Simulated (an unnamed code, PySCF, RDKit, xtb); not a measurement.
# C2H8BeGe: from the formula to a structure, part 3 of 3

Only the formula C2H8BeGe is given. Aim: find the structure of lowest free energy at 298.15 K, then its properties.

xtb, the unnamed code and PySCF; isolated molecules. Earlier steps stand in the parts before.

## (15) Frequencies after a tight-binding relaxation (GFN2-xTB)

start.xyz reads:

```xyz
12
c653ar
C      0.212662     1.163641     0.604816
C     -0.828728    -1.726106    -0.511329
Be     0.452396     1.852821    -0.895403
Ge     0.474728    -0.797747     0.646450
H      0.647776     2.387454    -2.099439
H      0.908860     1.587747     1.343254
H     -0.801911     1.354364     0.983381
H      0.332135    -1.333406     2.100352
H      1.915395    -1.142588     0.172025
H     -0.703551    -1.421687    -1.555358
H     -1.850968    -1.490719    -0.199314
H     -0.687414    -2.808956    -0.447122
```

Command:

```console
xtb start.xyz --gfn 2 --ohess tight
```

The program printed, cut to the lines that bear on the results:

```text
[...]
         ::                     SUMMARY                     ::
         :::::::::::::::::::::::::::::::::::::::::::::::::::::
         :: total energy             -10.936613288750 Eh    ::
         :: gradient norm              0.000150275153 Eh/a0 ::
         :: HOMO-LUMO gap              4.907044202488 eV    ::
         ::.................................................::
         :: SCC energy               -11.067499378293 Eh    ::
         :: -> isotropic ES           -0.031661778675 Eh    ::
         :: -> anisotropic ES          0.002752049589 Eh    ::
         :: -> anisotropic XC         -0.008758063573 Eh    ::
         :: -> dispersion             -0.006403610969 Eh    ::
         :: repulsion energy           0.130886089542 Eh    ::
         :: add. restraining           0.000000000000 Eh    ::
         :: total charge               0.000000000000 e     ::
         :::::::::::::::::::::::::::::::::::::::::::::::::::::
[...]
          | TOTAL ENERGY              -10.936613288762 Eh   |
          | TOTAL ENTHALPY            -10.845058205526 Eh   |
          | TOTAL FREE ENERGY         -10.884941715770 Eh   |
          | GRADIENT NORM               0.000150383050 Eh/α |
[...]
```

## (16) Electronic excitations (TD-B3LYP/def2-SVPD)

An in-house driver calls PySCF's response routines at TD-B3LYP/def2-SVPD; it has no typed input.

The program printed:

```text
coarse grid: 42640 points
cycle   1  E = -2172.4113710554  dE = -6.507e-01  |g| = 6.473e-01  |ddm| = 4.088e+00
cycle   2  E = -2172.3460658528  dE =  6.531e-02  |g| = 8.232e-01  |ddm| = 1.410e+00
cycle   3  E = -2172.4948776546  dE = -1.488e-01  |g| = 5.040e-02  |ddm| = 8.826e-01
cycle   4  E = -2172.4956297580  dE = -7.521e-04  |g| = 2.422e-02  |ddm| = 1.024e-01
cycle   5  E = -2172.4957540123  dE = -1.243e-04  |g| = 5.240e-03  |ddm| = 2.789e-02
cycle   6  E = -2172.4957618334  dE = -7.821e-06  |g| = 1.405e-03  |ddm| = 8.323e-03
final grid: 89464 points
cycle   7  E = -2172.4957488236  dE =  2.889e-07  |g| = 1.796e-03  |ddm| = 5.473e-03
cycle   8  E = -2172.4957479929  dE =  8.307e-07  |g| = 2.497e-03  |ddm| = 4.584e-03
cycle   9  E = -2172.4957496974  dE = -1.705e-06  |g| = 1.458e-04  |ddm| = 2.640e-03
cycle  10  E = -2172.4957497025  dE = -5.080e-09  |g| = 2.291e-05  |ddm| = 1.985e-04
cycle  11  E = -2172.4957497027  dE = -1.564e-10  |g| = 3.652e-06  |ddm| = 3.161e-05
converged SCF energy = -2172.4957497027

Static polarisability (au): isotropic 74.909, principal 66.309 73.502 84.917

Singlet excitations
state   eV       nm        f      main configurations
  1   6.0801    203.9   0.00009   H->L+1 0.96
  2   6.1150    202.8   0.04993   H->L 0.93
  3   6.7608    183.4   0.02118   H-1->L 0.94
  4   6.8121    182.0   0.00278   H-1->L+1 0.88
  5   6.9827    177.6   0.01412   H-2->L 0.96
  6   7.0974    174.7   0.01264   H->L+2 0.79, H-2->L+1 0.09, H-3->L 0.09
  7   7.1490    173.4   0.01532   H-2->L+1 0.82, H->L+2 0.10
  8   7.3241    169.3   0.19851   H-3->L 0.76

Triplet excitations (Tamm-Dancoff, eV): 5.6834 5.7961 6.3592
```

The roots found:

| excited state | energy (eV) | strength |
| --- | --- | --- |
| 1 | 6.080 | 0.0001 |
| 2 | 6.115 | 0.0499 |
| 3 | 6.761 | 0.0212 |
| 4 | 6.812 | 0.0028 |
| 5 | 6.983 | 0.0141 |
| 6 | 7.097 | 0.0126 |
| 7 | 7.149 | 0.0153 |
| 8 | 7.324 | 0.1985 |

## (17) NMR shieldings (GIAO PBE0/pcSseg-1)

An in-house driver calls PySCF's response routines at GIAO PBE0/pcSseg-1; it has no typed input.

The program printed:

```text
coarse grid: 42640 points
cycle   1  E = -2172.0433499908  dE = -7.105e-01  |g| = 9.437e-01  |ddm| = 2.998e+00
cycle   2  E = -2171.9981146136  dE =  4.524e-02  |g| = 9.950e-01  |ddm| = 1.039e+00
cycle   3  E = -2172.1313468372  dE = -1.332e-01  |g| = 8.940e-02  |ddm| = 6.794e-01
cycle   4  E = -2172.1330299776  dE = -1.683e-03  |g| = 2.633e-02  |ddm| = 9.853e-02
cycle   5  E = -2172.1331991927  dE = -1.692e-04  |g| = 5.447e-03  |ddm| = 2.631e-02
cycle   6  E = -2172.1332061252  dE = -6.932e-06  |g| = 1.220e-03  |ddm| = 5.922e-03
final grid: 89464 points
cycle   7  E = -2172.1332105564  dE =  6.061e-08  |g| = 1.372e-03  |ddm| = 2.651e-03
cycle   8  E = -2172.1332102877  dE =  2.687e-07  |g| = 1.765e-03  |ddm| = 2.724e-03
cycle   9  E = -2172.1332110741  dE = -7.863e-07  |g| = 1.194e-04  |ddm| = 1.437e-03
cycle  10  E = -2172.1332110769  dE = -2.825e-09  |g| = 1.456e-05  |ddm| = 1.202e-04
cycle  11  E = -2172.1332110769  dE = -4.638e-11  |g| = 2.404e-06  |ddm| = 1.404e-05
converged SCF energy = -2172.1332110769

GIAO shielding tensors (ppm)
atom      isotropic    diamagn.    paramagn.     s11        s22        s33       span
  0 C      190.107     257.577     -67.469    178.348    191.841    200.132     21.785
  1 C      187.516     251.166     -63.650    181.825    186.571    194.151     12.326
  2 Be      78.493     144.856     -66.363     38.591     42.840    154.048    115.457
  3 Ge    1460.311    2755.966   -1295.654   1363.629   1448.141   1569.164    205.535
  4 H       28.003      28.257      -0.255     25.299     25.693     33.016      7.717
  5 H       31.834      30.540       1.293     26.223     28.981     40.297     14.074
  6 H       31.836      31.837      -0.001     26.545     29.664     39.298     12.753
  7 H       26.872      28.716      -1.844     20.574     22.144     37.898     17.325
  8 H       26.962      29.160      -2.197     21.106     22.200     37.581     16.475
  9 H       31.189      30.854       0.335     26.416     28.468     38.684     12.268
 10 H       31.085      30.489       0.596     26.239     28.544     38.472     12.234
 11 H       31.019      28.810       2.209     25.779     27.626     39.652     13.874
```

Isotropic shieldings, averaged over atoms that the bond graph makes equivalent (absolute, not shifts):

| atoms | shielding (ppm) |
| --- | --- |
| C1 | 190.1 |
| C2 | 187.5 |
| Be3 | 78.5 |
| Ge4 | 1460.3 |
| H5 | 28.00 |
| H6, H7 | 31.83 |
| H8, H9 | 26.92 |
| H10, H11, H12 | 31.10 |

## (18) The cation at the same geometry (PBE0/def2-TZVPD)

input.yaml reads:

```yaml
crystal:
  periodic: [false, false, false]
  atoms:
    - symbol: C
      position_ang: [0.212662, 1.163641, 0.604816]
    - symbol: C
      position_ang: [-0.828728, -1.726106, -0.511329]
    - symbol: Be
      position_ang: [0.452396, 1.852821, -0.895403]
    - symbol: Ge
      position_ang: [0.474728, -0.797747, 0.646450]
    - symbol: H
      position_ang: [0.647776, 2.387454, -2.099439]
    - symbol: H
      position_ang: [0.908860, 1.587747, 1.343254]
    - symbol: H
      position_ang: [-0.801911, 1.354364, 0.983381]
    - symbol: H
      position_ang: [0.332135, -1.333406, 2.100352]
    - symbol: H
      position_ang: [1.915395, -1.142588, 0.172025]
    - symbol: H
      position_ang: [-0.703551, -1.421687, -1.555358]
    - symbol: H
      position_ang: [-1.850968, -1.490719, -0.199314]
    - symbol: H
      position_ang: [-0.687414, -2.808956, -0.447122]
basis:
  gaussian: {orbitals: def2-TZVPD}
total_charge: 1
magnetization: {spin_polarized: true, initial_magnetization: 1}
hamiltonian: {xc: pbe0}
```

Command:

```console
dft run input.yaml --threads 2 --pin off --max-ram 4350MiB --events-out events.jsonl --progress --plain --runs-dir runs
```

The program printed, cut to the lines that bear on the results:

```text
Warning: RAYON_NUM_THREADS=2 ignored (pool sized by the plan → 2); use --threads N
[... 2 set-up lines as earlier in the session ...]
[...]
1339 factors; their error is unknown
[...]
mean field -59104.02050361 eV, -2172.0326913635 hartree, gradient 7.5e-6 eV, S^2 0.760911; 5 other end points of the search recorded, 0 dependent functions left out
reference -59104.02054662 eV, -2172.0326929444 hartree; 28, 27 occupied and 194, 195 virtual orbitals, 1339 factors
Total energy: -59104.02054662 eV, -2172.0326929444 hartree
```

Run time: 42 s. Hardware: 2 threads of Arm Neoverse V1, shared host; peak memory 1.1 GiB.

Difference from the parent: 10.01 eV.

## (19) The anion at the same geometry (PBE0/def2-TZVPD)

input.yaml reads:

```yaml
crystal:
  periodic: [false, false, false]
  atoms:
    - {symbol: C, position_ang: [0.212662, 1.163641, 0.604816]}
    - {symbol: C, position_ang: [-0.828728, -1.726106, -0.511329]}
    - {symbol: Be, position_ang: [0.452396, 1.852821, -0.895403]}
    - {symbol: Ge, position_ang: [0.474728, -0.797747, 0.646450]}
    - {symbol: H, position_ang: [0.647776, 2.387454, -2.099439]}
    - {symbol: H, position_ang: [0.908860, 1.587747, 1.343254]}
    - {symbol: H, position_ang: [-0.801911, 1.354364, 0.983381]}
    - {symbol: H, position_ang: [0.332135, -1.333406, 2.100352]}
    - {symbol: H, position_ang: [1.915395, -1.142588, 0.172025]}
    - {symbol: H, position_ang: [-0.703551, -1.421687, -1.555358]}
    - {symbol: H, position_ang: [-1.850968, -1.490719, -0.199314]}
    - {symbol: H, position_ang: [-0.687414, -2.808956, -0.447122]}
basis:
  gaussian:
    orbitals: def2-TZVPD
total_charge: -1
magnetization:
  spin_polarized: true
  initial_magnetization: 1
hamiltonian:
  xc: {name: PBE0}
scf:
  lower_state_search: "off"
```

Command:

```console
dft run input.yaml --threads 2 --pin off --max-ram 4350MiB --events-out events.jsonl --progress --plain --runs-dir runs
```

The program printed, cut to the lines that bear on the results:

```text
Warning: RAYON_NUM_THREADS=2 ignored (pool sized by the plan → 2); use --threads N
[... 2 set-up lines as earlier in the session ...]
[...]
1339 factors; their error is unknown
[...]
mean field -59113.41847569 eV, -2172.3780604674 hartree, gradient 8.6e-6 eV, S^2 0.751644; 0 other end points of the search recorded, 0 dependent functions left out
reference -59113.41852642 eV, -2172.3780623317 hartree; 29, 28 occupied and 193, 194 virtual orbitals, 1339 factors
Total energy: -59113.41852642 eV, -2172.3780623317 hartree
Checks for a lower state left out: stability, starts, cluster_reference, orbital_swaps, neighbouring_geometries, increment
```

Wall time 15 s (2 threads of Arm Neoverse V1, shared host); peak memory 0.68 GiB.

Parent less the species with the added electron: -0.61 eV. The extra electron isn't bound at this geometry, so the number measures the basis, not the molecule.

## (20) The triplet at the same geometry (PBE0/def2-TZVPD)

Edit input.yaml of step 19 so:

```diff
@@ -18,9 +18,6 @@
     orbitals: def2-TZVPD
-total_charge: -1
 magnetization:
   spin_polarized: true
-  initial_magnetization: 1
+  initial_magnetization: 2
 hamiltonian:
   xc: {name: PBE0}
-scf:
-  lower_state_search: "off"
```

Command:

```console
dft run input.yaml --threads 2 --pin off --max-ram 4350MiB --events-out events.jsonl --progress --plain --runs-dir runs
```

The program printed, cut to the lines that bear on the results:

```text
Warning: RAYON_NUM_THREADS=2 ignored (pool sized by the plan → 2); use --threads N
[... 2 set-up lines as earlier in the session ...]
[...]
1339 factors; their error is unknown
[...]
mean field -59108.32086226 eV, -2172.1907266292 hartree, gradient 3.0e-6 eV, S^2 2.006322; 6 other end points of the search recorded, 0 dependent functions left out
reference -59108.32092868 eV, -2172.1907290702 hartree; 29, 27 occupied and 193, 195 virtual orbitals, 1339 factors
Total energy: -59108.32092868 eV, -2172.1907290702 hartree
```

Run time: 51 s. Hardware: 2 threads of Arm Neoverse V1, shared host; peak memory 1.1 GiB.

It lies 5.71 eV above the singlet.

## (21) Summary of results

The summary covers parts 1 to 3.

```
                                               quantity                                                                                value
                                 lowest structure found                                                   [BeH][CH2][GeH2][CH3], singlet, C1
                                          next finalist                             [BeH][CH2][GeH2][CH3], singlet, 0.2 kcal/mol higher in G
              share at equilibrium, among the finalists                                                                               58.4 %
                                                 funnel  18 starts, 15 minima at GFN2-xTB, 14 screening runs, 3 rescued, 6 relaxed, 3 ranked
harmonic wavenumbers, lowest and highest (B3LYP/6-31G*)                                                                     57 and 3145 cm⁻¹
                    rotational constants, same geometry                                                          0.2455, 0.1117, 0.0877 cm⁻¹
                        dipole moment (PBE0/def2-TZVPD)                                                                               0.73 D
                          HOMO energy (PBE0/def2-TZVPD)                                                                             -8.03 eV
                          LUMO energy (PBE0/def2-TZVPD)                                                                             -0.50 eV
                        HOMO–LUMO gap (PBE0/def2-TZVPD)                                                                              7.53 eV
                 lowest excitation (TD-B3LYP/def2-SVPD)                                                                  6.08 eV (f = 0.000)
           strongest of the states computed, same level                                                                  7.32 eV (f = 0.199)
    lowest triplet excitation, same level, Tamm-Dancoff                                                                              5.68 eV
                             vertical ionisation energy                                                                             10.01 eV
                             vertical electron affinity                                   -0.61 eV (unbound: the value depends on the basis)
                          vertical triplet less singlet                                                                             +5.71 eV
```

The search ends on `[BeH][CH2][GeH2][CH3]`. The next finalist is drawn with the same bonds. At 0.2 kcal/mol the two aren't resolved. HF/def2-SVP and MP2/def2-SVP already put its bonding pattern lowest among the structures in one piece; B3LYP/6-31G* favours the singlet [CH3][CH2][Be]12[H][Ge]([H]1)[H]2 ‡. Lowest found is not proven lowest: the search is finite, and each finalist counts with one conformer. Patterns outside the rules of the enumeration were met only by chance.

‡ marks the bonded skeleton alone, with all bonds drawn single: no Lewis structure was assigned that passes a check against the bond lengths.
